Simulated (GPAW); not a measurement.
The system is GaSn.

```
Ga Sn
1.0
     0.00000    2.90288    3.09822
     2.72925    0.00000    3.09822
     2.72925    2.90288    0.00000
Ga Sn
1 1
Cartesian
  2.7293 2.9029 3.0982
  0.0000 0.0000 0.0000
```

The cell was built by a generator and needn't be a form met in nature.

```yaml
Program: GPAW 26.7.0
Task: relaxation of cell and atoms
Functional: LDA
Potentials_or_basis: the program's PAW data sets (release 1.2.1) made for this functional
Cutoff: 600 eV
Basis: pw
k_mesh: 8 × 8 × 8
Occupations: fermi-dirac, width 0.05 eV
Spin: no spin polarisation
```

At the start: pressure -3.5 GPa; volume 24.55 Å³/atom.

Problem. Where does the relaxation end?

Solution. Over 8 steps the energy falls by 84.9 meV/atom and the volume is 22.33 Å³/atom (-9.0 %); space group Fm-3m (No. 225, to 0.05 Å).

The path:
```csv
step,energy change (eV),largest force (eV/Å),pressure (GPa),volume (Å³)
1,0.0000,0.0000,-3.47,49.09
2,-0.0251,0.0000,-3.15,48.54
3,-0.1530,0.0000,2.92,42.84
4,-0.1644,0.0000,0.47,44.37
5,-0.1667,0.0000,0.83,44.11
6,-0.1681,0.0000,0.73,44.18
7,-0.1695,0.0000,0.25,44.51
8,-0.1697,0.0000,0.03,44.66
```

Final structure:
```
CELL_PARAMETERS angstrom
0.00000 2.81400 2.81631
2.81756 0.00000 2.81631
2.81756 2.81400 0.00000
ATOMIC_POSITIONS crystal
Ga 0.50000 0.50000 0.50000
Sn 0.00000 0.00000 0.00000
```

Caveat: the real-space grid changes only in steps as the cell moves.

Run time: the LDA cell relaxation behind this (2 atoms in its input) took 5.6 min of wall time on one thread of Arm Neoverse V1. The host was shared with other jobs.
